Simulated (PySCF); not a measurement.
# C₅H₁₂NPSi₂: NMR shifts, electronic excitations and core binding energies in gas and solvents, part 2 of 3

PySCF 2.14.0. Atoms count from 0. Earlier steps stand in the parts before.

### 6 Core holes by ΔSCF: SCAN, X2C

Job settings and geometry (Å):

```
{"job": {"kind": "xps"}, "charge": 0, "multiplicity": 1}
C      3.723533    -1.061363     0.672276
C      2.532865    -0.885349     0.810442
C      1.105243    -0.665059     0.929090
P      0.286433    -0.409015    -0.735650
C      0.677116     1.334708    -1.072553
C      1.638814     2.079197    -0.517254
N     -1.391090    -0.282239    -0.270046
Si    -2.394188    -1.562592    -0.943025
Si    -2.016041     1.074468     0.661098
H      4.778669    -1.230521     0.561706
H      0.887533     0.183071     1.600044
H      0.613911    -1.556001     1.355100
H      0.079343     1.756287    -1.891596
H      1.825965     3.101137    -0.861132
H      2.287906     1.703288     0.279282
H     -3.787897    -1.352323    -0.450833
H     -2.389243    -1.533614    -2.436582
H     -1.907025    -2.903973    -0.498549
H     -2.203893     2.299894    -0.173512
H     -3.336900     0.675307     1.229746
H     -1.082293     1.411188     1.776098
```

Method: delta-SCF UKS SCAN, pcX-2 on the ionised atom, pcseg-1 elsewhere, spin-free X2C.

What it wrote:

```text
ground state, core basis on atom 0 (C), 229 functions
  cycle   1  E = -1174.42175183  |g| = 6.37e-01
  cycle   2  E = -1174.31611336  |g| = 8.99e-01
  cycle   3  E = -1174.51441998  |g| = 1.96e-01
  cycle   4  E = -1174.52316749  |g| = 5.73e-02
  cycle   5  E = -1174.52402180  |g| = 2.30e-02
  cycle   6  E = -1174.52417017  |g| = 8.89e-03
  cycle   7  E = -1174.52418896  |g| = 3.40e-03
  cycle   8  E = -1174.52419095  |g| = 1.01e-03
  cycle   9  E = -1174.52419065  |g| = 7.75e-04
  cycle  10  E = -1174.52419204  |g| = 2.03e-04
  E(ground) = -1174.62615558 Eh
hole in C 1s of atom 0
  cycle   1  E = -1163.28238823  |g| = 1.50e+00
  cycle   2  E = -1159.02758450  |g| = 2.57e+00
  cycle   3  E = -1163.05951425  |g| = 1.15e+00
  cycle   4  E = -1163.64286090  |g| = 6.63e-01
  cycle   5  E = -1163.82796077  |g| = 2.84e-01
  cycle   6  E = -1163.86311322  |g| = 8.89e-02
  cycle   7  E = -1163.86767030  |g| = 3.59e-02
  cycle   8  E = -1163.86831791  |g| = 1.88e-02
  cycle   9  E = -1163.86860612  |g| = 7.71e-03
  cycle  10  E = -1163.86872268  |g| = 5.99e-03
  cycle  11  E = -1163.86877890  |g| = 3.49e-03
  cycle  12  E = -1163.86879650  |g| = 2.05e-03
  cycle  13  E = -1163.86879777  |g| = 1.25e-03
  cycle  14  E = -1163.86879972  |g| = 8.33e-04
  cycle  15  E = -1163.86879883  |g| = 2.56e-04
  E(ion) = -1163.96964930 Eh   <S^2> = 0.8285   hole on atom = 1.000   binding energy = 289.978 eV
ground state, core basis on atom 1 (C), 229 functions
  cycle   1  E = -1174.52436514  |g| = 6.51e-02
  cycle   2  E = -1174.52246795  |g| = 9.16e-02
  cycle   3  E = -1174.52405296  |g| = 4.82e-02
  cycle   4  E = -1174.52464626  |g| = 9.57e-03
  cycle   5  E = -1174.52467241  |g| = 9.80e-04
  cycle   6  E = -1174.52467338  |g| = 4.11e-04
  E(ground) = -1174.62687722 Eh
hole in C 1s of atom 1
  cycle   1  E = -1163.26860023  |g| = 1.51e+00
  cycle   2  E = -1158.44587779  |g| = 2.73e+00
  cycle   3  E = -1162.94071181  |g| = 1.13e+00
  cycle   4  E = -1163.64005059  |g| = 6.51e-01
  cycle   5  E = -1163.81184497  |g| = 2.48e-01
  cycle   6  E = -1163.83686484  |g| = 1.08e-01
  cycle   7  E = -1163.84364621  |g| = 3.39e-02
  cycle   8  E = -1163.84433062  |g| = 1.82e-02
  cycle   9  E = -1163.84471944  |g| = 1.03e-02
  cycle  10  E = -1163.84495427  |g| = 7.98e-03
  cycle  11  E = -1163.84509323  |g| = 5.88e-03
  cycle  12  E = -1163.84514424  |g| = 3.47e-03
  cycle  13  E = -1163.84515662  |g| = 1.80e-03
  cycle  14  E = -1163.84516027  |g| = 7.91e-04
  cycle  15  E = -1163.84516146  |g| = 5.91e-04
  cycle  16  E = -1163.84516083  |g| = 3.95e-04
  E(ion) = -1163.94596595 Eh   <S^2> = 0.8702   hole on atom = 1.000   binding energy = 290.642 eV
ground state, core basis on atom 2 (C), 229 functions
  cycle   1  E = -1174.52049175  |g| = 5.97e-02
  cycle   2  E = -1174.51996282  |g| = 5.02e-02
  cycle   3  E = -1174.51976640  |g| = 5.65e-02
  cycle   4  E = -1174.52059104  |g| = 1.18e-02
  cycle   5  E = -1174.52062606  |g| = 9.23e-04
  cycle   6  E = -1174.52062709  |g| = 2.97e-04
  E(ground) = -1174.62199056 Eh
hole in C 1s of atom 2
  cycle   1  E = -1163.23618933  |g| = 1.52e+00
  cycle   2  E = -1161.81721662  |g| = 2.20e+00
  cycle   3  E = -1163.54141493  |g| = 7.22e-01
  cycle   4  E = -1163.63841577  |g| = 5.78e-01
  cycle   5  E = -1163.81591335  |g| = 1.15e-01
  cycle   6  E = -1163.82108968  |g| = 5.17e-02
  cycle   7  E = -1163.82227011  |g| = 2.00e-02
  cycle   8  E = -1163.82245171  |g| = 8.67e-03
  cycle   9  E = -1163.82250484  |g| = 4.12e-03
  cycle  10  E = -1163.82252281  |g| = 2.56e-03
  cycle  11  E = -1163.82253613  |g| = 2.28e-03
  cycle  12  E = -1163.82254592  |g| = 1.35e-03
  cycle  13  E = -1163.82255503  |g| = 8.96e-04
  cycle  14  E = -1163.82255935  |g| = 5.64e-04
  cycle  15  E = -1163.82256199  |g| = 7.77e-04
  cycle  16  E = -1163.82256263  |g| = 2.96e-04
  E(ion) = -1163.92359360 Eh   <S^2> = 0.7766   hole on atom = 1.000   binding energy = 291.118 eV
ground state, core basis on atom 3 (P), 240 functions
  cycle   1  E = -1174.64277590  |g| = 3.40e-01
  cycle   2  E = -1174.64272716  |g| = 3.54e-02
  cycle   3  E = -1174.64234346  |g| = 5.10e-02
  cycle   4  E = -1174.64299166  |g| = 1.07e-02
  cycle   5  E = -1174.64301377  |g| = 5.78e-03
  cycle   6  E = -1174.64302206  |g| = 1.18e-03
  cycle   7  E = -1174.64302132  |g| = 3.22e-04
  E(ground) = -1174.71393847 Eh
hole in P 1s of atom 3
  cycle   1  E = -1094.45270068  |g| = 4.72e+00
  cycle   2  E = -1090.74023531  |g| = 3.27e+00
  cycle   3  E = -1075.97762639  |g| = 4.36e+00
  cycle   4  E = -1095.11428251  |g| = 9.52e-01
  cycle   5  E = -1094.56015031  |g| = 1.39e+00
  cycle   6  E = -1095.59164637  |g| = 2.04e-01
  cycle   7  E = -1095.57809613  |g| = 2.60e-01
  cycle   8  E = -1095.61170382  |g| = 8.24e-02
  cycle   9  E = -1095.61508486  |g| = 2.11e-02
  cycle  10  E = -1095.61530030  |g| = 8.02e-03
  cycle  11  E = -1095.61533016  |g| = 3.09e-03
  cycle  12  E = -1095.61533664  |g| = 1.13e-03
  cycle  13  E = -1095.61533759  |g| = 4.13e-04
  E(ion) = -1095.68749550 Eh   <S^2> = 0.7521   hole on atom = 1.000   binding energy = 2150.419 eV
hole in P 2p of atom 3
  cycle   1  E = -1169.19587718  |g| = 1.40e+00
  cycle   2  E = -1165.87906192  |g| = 2.49e+00
  cycle   3  E = -1167.84693063  |g| = 1.62e+00
  cycle   4  E = -1169.51479591  |g| = 4.13e-01
  cycle   5  E = -1169.51271984  |g| = 4.23e-01
  cycle   6  E = -1169.59824284  |g| = 8.45e-02
  cycle   7  E = -1169.59987167  |g| = 6.79e-02
  cycle   8  E = -1169.60197376  |g| = 2.61e-02
  cycle   9  E = -1169.60230191  |g| = 8.64e-03
  cycle  10  E = -1169.60233515  |g| = 4.22e-03
  cycle  11  E = -1169.60234448  |g| = 1.23e-03
  cycle  12  E = -1169.60234500  |g| = 7.82e-04
  cycle  13  E = -1169.60234593  |g| = 3.90e-04
  E(ion) = -1169.68437830 Eh   <S^2> = 0.7541   hole on atom = 1.002   binding energy = 136.861 eV
  2p3/2 = 136.674 eV   2p1/2 = 137.573 eV
ground state, core basis on atom 4 (C), 229 functions
  cycle   1  E = -1174.52057621  |g| = 7.37e-02
  cycle   2  E = -1174.51998288  |g| = 6.60e-02
  cycle   3  E = -1174.52102684  |g| = 2.70e-02
  cycle   4  E = -1174.52113231  |g| = 1.87e-02
  cycle   5  E = -1174.52122596  |g| = 3.35e-03
  cycle   6  E = -1174.52122944  |g| = 1.08e-03
  cycle   7  E = -1174.52122767  |g| = 3.40e-04
  E(ground) = -1174.62296737 Eh
hole in C 1s of atom 4
  cycle   1  E = -1163.25726414  |g| = 1.52e+00
  cycle   2  E = -1160.72660851  |g| = 2.37e+00
  cycle   3  E = -1163.51718922  |g| = 6.89e-01
  cycle   4  E = -1163.73888346  |g| = 4.49e-01
  cycle   5  E = -1163.80695410  |g| = 2.73e-01
  cycle   6  E = -1163.85001675  |g| = 6.82e-02
  cycle   7  E = -1163.85182856  |g| = 3.78e-02
  cycle   8  E = -1163.85251084  |g| = 1.65e-02
  cycle   9  E = -1163.85268171  |g| = 1.10e-02
  cycle  10  E = -1163.85278211  |g| = 5.42e-03
  cycle  11  E = -1163.85285947  |g| = 4.35e-03
  cycle  12  E = -1163.85293688  |g| = 3.50e-03
  cycle  13  E = -1163.85298299  |g| = 1.91e-03
  cycle  14  E = -1163.85299031  |g| = 1.09e-03
  cycle  15  E = -1163.85299463  |g| = 1.02e-03
  cycle  16  E = -1163.85299429  |g| = 4.93e-04
  E(ion) = -1163.95376260 Eh   <S^2> = 0.8406   hole on atom = 1.000   binding energy = 290.324 eV
ground state, core basis on atom 5 (C), 229 functions
  cycle   1  E = -1174.52048318  |g| = 6.21e-02
  cycle   2  E = -1174.51949392  |g| = 6.75e-02
  cycle   3  E = -1174.52029518  |g| = 3.92e-02
  cycle   4  E = -1174.52071624  |g| = 6.31e-03
  cycle   5  E = -1174.52072757  |g| = 1.63e-03
  cycle   6  E = -1174.52072958  |g| = 6.58e-04
  cycle   7  E = -1174.52072692  |g| = 3.43e-04
  E(ground) = -1174.62227044 Eh
hole in C 1s of atom 5
  cycle   1  E = -1163.26070832  |g| = 1.51e+00
  cycle   2  E = -1161.46599688  |g| = 2.20e+00
  cycle   3  E = -1163.53121706  |g| = 7.33e-01
  cycle   4  E = -1163.69517767  |g| = 5.52e-01
  cycle   5  E = -1163.85330029  |g| = 1.19e-01
  cycle   6  E = -1163.85707550  |g| = 7.18e-02
  cycle   7  E = -1163.85988161  |g| = 1.90e-02
  cycle   8  E = -1163.86006703  |g| = 9.16e-03
  cycle   9  E = -1163.86010012  |g| = 6.38e-03
  cycle  10  E = -1163.86012491  |g| = 2.32e-03
  cycle  11  E = -1163.86013264  |g| = 1.13e-03
  cycle  12  E = -1163.86013435  |g| = 4.92e-04
  E(ion) = -1163.96091096 Eh   <S^2> = 0.7906   hole on atom = 1.000   binding energy = 290.110 eV
ground state, core basis on atom 6 (N), 229 functions
  cycle   1  E = -1174.53642114  |g| = 7.30e-02
  cycle   2  E = -1174.53622199  |g| = 3.20e-02
  cycle   3  E = -1174.53580525  |g| = 4.98e-02
  cycle   4  E = -1174.53650883  |g| = 5.39e-03
  cycle   5  E = -1174.53651630  |g| = 1.57e-03
  cycle   6  E = -1174.53651665  |g| = 4.09e-04
  E(ground) = -1174.63611897 Eh
hole in N 1s of atom 6
  cycle   1  E = -1158.94885550  |g| = 1.88e+00
  cycle   2  E = -1157.29510197  |g| = 2.53e+00
  cycle   3  E = -1159.47005582  |g| = 6.38e-01
  cycle   4  E = -1159.52617306  |g| = 5.08e-01
  cycle   5  E = -1159.67039822  |g| = 2.22e-01
  cycle   6  E = -1159.69308573  |g| = 8.38e-02
  cycle   7  E = -1159.69626721  |g| = 3.54e-02
  cycle   8  E = -1159.69690416  |g| = 1.03e-02
  cycle   9  E = -1159.69696001  |g| = 4.24e-03
  cycle  10  E = -1159.69697341  |g| = 1.57e-03
  cycle  11  E = -1159.69697594  |g| = 6.93e-04
  cycle  12  E = -1159.69697491  |g| = 5.67e-04
  cycle  13  E = -1159.69697678  |g| = 3.88e-04
  E(ion) = -1159.79481959 Eh   <S^2> = 0.7701   hole on atom = 1.000   binding energy = 403.852 eV
ground state, core basis on atom 7 (Si), 240 functions
  cycle   1  E = -1174.61687703  |g| = 2.89e-01
  cycle   2  E = -1174.61680205  |g| = 5.33e-02
  cycle   3  E = -1174.61627041  |g| = 6.60e-02
  cycle   4  E = -1174.61708268  |g| = 2.05e-02
  cycle   5  E = -1174.61717982  |g| = 3.83e-03
  cycle   6  E = -1174.61718510  |g| = 1.31e-03
  cycle   7  E = -1174.61718412  |g| = 3.37e-04
  E(ground) = -1174.67720566 Eh
hole in Si 1s of atom 7
  cycle   1  E = -1105.67712376  |g| = 4.35e+00
  cycle   2  E = -1099.60655132  |g| = 3.29e+00
  cycle   3  E = -1066.44136196  |g| = 5.56e+00
  cycle   4  E = -1105.97898137  |g| = 1.01e+00
  cycle   5  E = -1106.55056774  |g| = 6.09e-01
  cycle   6  E = -1106.67246884  |g| = 3.62e-01
  cycle   7  E = -1106.73443045  |g| = 9.23e-02
  cycle   8  E = -1106.73765339  |g| = 5.65e-02
  cycle   9  E = -1106.73906136  |g| = 2.42e-02
  cycle  10  E = -1106.73932537  |g| = 9.67e-03
  cycle  11  E = -1106.73937530  |g| = 3.27e-03
  cycle  12  E = -1106.73938070  |g| = 9.98e-04
  cycle  13  E = -1106.73938148  |g| = 3.66e-04
  E(ion) = -1106.80718268 Eh   <S^2> = 0.7523   hole on atom = 1.000   binding energy = 1846.837 eV
hole in Si 2p of atom 7
  cycle   1  E = -1170.33688920  |g| = 1.24e+00
  cycle   2  E = -1165.61267718  |g| = 2.47e+00
  cycle   3  E = -1168.02820338  |g| = 1.77e+00
  cycle   4  E = -1170.57073781  |g| = 4.21e-01
  cycle   5  E = -1170.57602827  |g| = 4.25e-01
  cycle   6  E = -1170.66398594  |g| = 6.50e-02
  cycle   7  E = -1170.66464184  |g| = 5.73e-02
  cycle   8  E = -1170.66621012  |g| = 2.21e-02
  cycle   9  E = -1170.66645590  |g| = 7.77e-03
  cycle  10  E = -1170.66648682  |g| = 2.87e-03
  cycle  11  E = -1170.66649007  |g| = 1.00e-03
  cycle  12  E = -1170.66649115  |g| = 2.47e-04
  E(ion) = -1170.73751639 Eh   <S^2> = 0.7517   hole on atom = 1.003   binding energy = 107.204 eV
  2p3/2 = 106.974 eV   2p1/2 = 107.598 eV
```

It took 6.6 min on 1 thread of Intel Xeon Platinum 8259CL at 2.50GHz, shared host; peak memory 0.71 GiB.

Binding energies by hole, beside the orbital energy of the ground state; the difference holds orbital relaxation and, for a density functional, its self-interaction error:

| hole | stands for | environment | ΔSCF (eV; 2p as the shell's mean) | −ε (eV) | ⟨S²⟩ |
| --- | --- | --- | --- | --- | --- |
| C1s on C0 | C0 | terminal alkyne carbon | 289.98 | 273.5 | 0.828 |
| C1s on C1 | C1 | alkyne carbon | 290.64 (doubtful) | 273.9 | 0.870 |
| C1s on C2 | C2 | propargylic sp3 CH2 bonded to P | 291.12 | 274.7 | 0.777 |
| P1s on P3 | P3 | phosphorus bonded to 2 C, N | 2150.42 | 2093.6 | 0.752 |
| P2p on P3 | P3 | phosphorus bonded to 2 C, N | 136.97 | 126.4 | 0.754 |
| C1s on C4 | C4 | alkene CH | 290.32 | 274.1 | 0.841 |
| C1s on C5 | C5 | terminal =CH2 carbon | 290.11 | 274.0 | 0.791 |
| N1s on N6 | N6 | nitrogen bonded to P, 2 Si | 403.85 | 386.0 | 0.770 |
| Si1s on Si7 | Si7, Si8 | silicon bonded to N, 3 H | 1846.84 | 1793.8 | 0.752 |
| Si2p on Si7 | Si7, Si8 | silicon bonded to N, 3 H | 107.18 | 96.5 | 0.752 |

Each hole run stands for the others of its class of like atoms.

Doubtful: the ion did not converge, its hole moved, or its ⟨S²⟩ is well above 0.75. Rows just under that mark are hardly safer.

With the spin-orbit splitting: P3 2p3/2 136.67, 2p1/2 137.57 eV; Si7 2p3/2 106.97, 2p1/2 107.60 eV. The table gives each 2p level as the mean over the whole 2p shell (two parts 2p3/2, one part 2p1/2), which differs a little from the single hole in the log.

### 7 Nuclear shieldings: PBE0/pcSseg-1 in acetonitrile

Settings changed since step 6:

```diff
@@ -1,2 +1,2 @@
-{"job": {"kind": "xps"}, "charge": 0, "multiplicity": 1}
+{"job": {"kind": "nmr", "xc": "PBE0", "basis": "pcSseg-1", "solvent": "acetonitrile", "pop": true}, "charge": 0, "multiplicity": 1}
 C      3.723533    -1.061363     0.672276
```

With the program's defaults for keys left out, this is: GIAO PBE0/pcSseg-1 NMR shielding, non-relativistic, IEF-PCM acetonitrile.

What it wrote:

```text
coarse grid: 18808 points
cycle   1  E = -1171.9214847851  dE =  7.229e-01  |g| = 5.125e-01  |ddm| = 4.405e+00
cycle   2  E = -1171.8976286023  dE =  2.386e-02  |g| = 6.103e-01  |ddm| = 1.032e+00
cycle   3  E = -1171.9784650263  dE = -8.084e-02  |g| = 1.308e-01  |ddm| = 5.864e-01
cycle   4  E = -1171.9820883830  dE = -3.623e-03  |g| = 3.457e-02  |ddm| = 1.499e-01
cycle   5  E = -1171.9823660753  dE = -2.777e-04  |g| = 1.329e-02  |ddm| = 4.200e-02
cycle   6  E = -1171.9824030662  dE = -3.699e-05  |g| = 5.195e-03  |ddm| = 1.296e-02
cycle   7  E = -1171.9824094149  dE = -6.349e-06  |g| = 1.214e-03  |ddm| = 4.673e-03
final grid: 167280 points
cycle   8  E = -1172.0358173420  dE = -4.051e-05  |g| = 7.997e-03  |ddm| = 5.490e-02
cycle   9  E = -1172.0358122819  dE =  5.060e-06  |g| = 9.401e-03  |ddm| = 1.526e-02
cycle  10  E = -1172.0358333913  dE = -2.111e-05  |g| = 1.165e-03  |ddm| = 8.049e-03
cycle  11  E = -1172.0358336664  dE = -2.751e-07  |g| = 3.644e-04  |ddm| = 1.277e-03
cycle  12  E = -1172.0358336951  dE = -2.866e-08  |g| = 1.023e-04  |ddm| = 4.105e-04
cycle  13  E = -1172.0358336971  dE = -1.999e-09  |g| = 5.492e-05  |ddm| = 1.287e-04
cycle  14  E = -1172.0358336978  dE = -7.087e-10  |g| = 1.177e-05  |ddm| = 4.905e-05
converged SCF energy = -1172.0358336978

GIAO shielding tensors (ppm)
atom      isotropic    diamagn.    paramagn.     s11        s22        s33       span
  0 C      105.706     257.666    -151.960     32.470     36.157    248.492    216.022
  1 C      101.053     260.695    -159.642      1.971      4.825    296.362    294.391
  2 C      165.568     256.678     -91.110    141.864    171.635    183.206     41.343
  3 P      282.182     968.156    -685.974    237.497    259.137    349.911    112.414
  4 C       37.263     265.502    -228.239    -78.378     38.059    152.108    230.486
  5 C       48.558     255.731    -207.173    -68.173     43.613    170.235    238.409
  6 N      259.250     333.149     -73.900    220.654    273.071    284.023     63.369
  7 Si     392.970     879.006    -486.036    350.347    361.003    467.560    117.214
  8 Si     406.469     880.193    -473.724    369.549    386.082    463.777     94.228
  9 H       28.816      32.827      -4.011     23.472     23.656     39.320     15.848
 10 H       27.839      31.942      -4.103     22.603     28.484     32.429      9.827
 11 H       28.672      30.124      -1.451     23.114     29.018     33.885     10.771
 12 H       24.400      32.472      -8.072     21.800     24.334     27.066      5.267
 13 H       24.852      28.457      -3.605     22.229     23.890     28.437      6.209
 14 H       24.749      32.129      -7.380     21.663     23.370     29.212      7.549
 15 H       26.492      28.357      -1.866     22.765     25.151     31.559      8.793
 16 H       26.640      28.248      -1.608     22.879     24.894     32.146      9.267
 17 H       26.627      28.527      -1.900     22.527     25.358     31.995      9.468
 18 H       26.771      29.648      -2.876     22.985     24.965     32.365      9.380
 19 H       26.723      29.523      -2.799     23.084     25.189     31.898      8.814
 20 H       26.587      30.397      -3.809     22.272     26.651     30.839      8.567
```

Wall time 74 s (1 thread of Intel Xeon Platinum 8259CL at 2.50GHz, shared host); peak memory 1.4 GiB.

Key values: δ C4 148.2, C5 136.9, C1 84.4, C0 79.8, H12 6.84, H14 6.49 ppm.

(Part 2 of 3 ends here.)
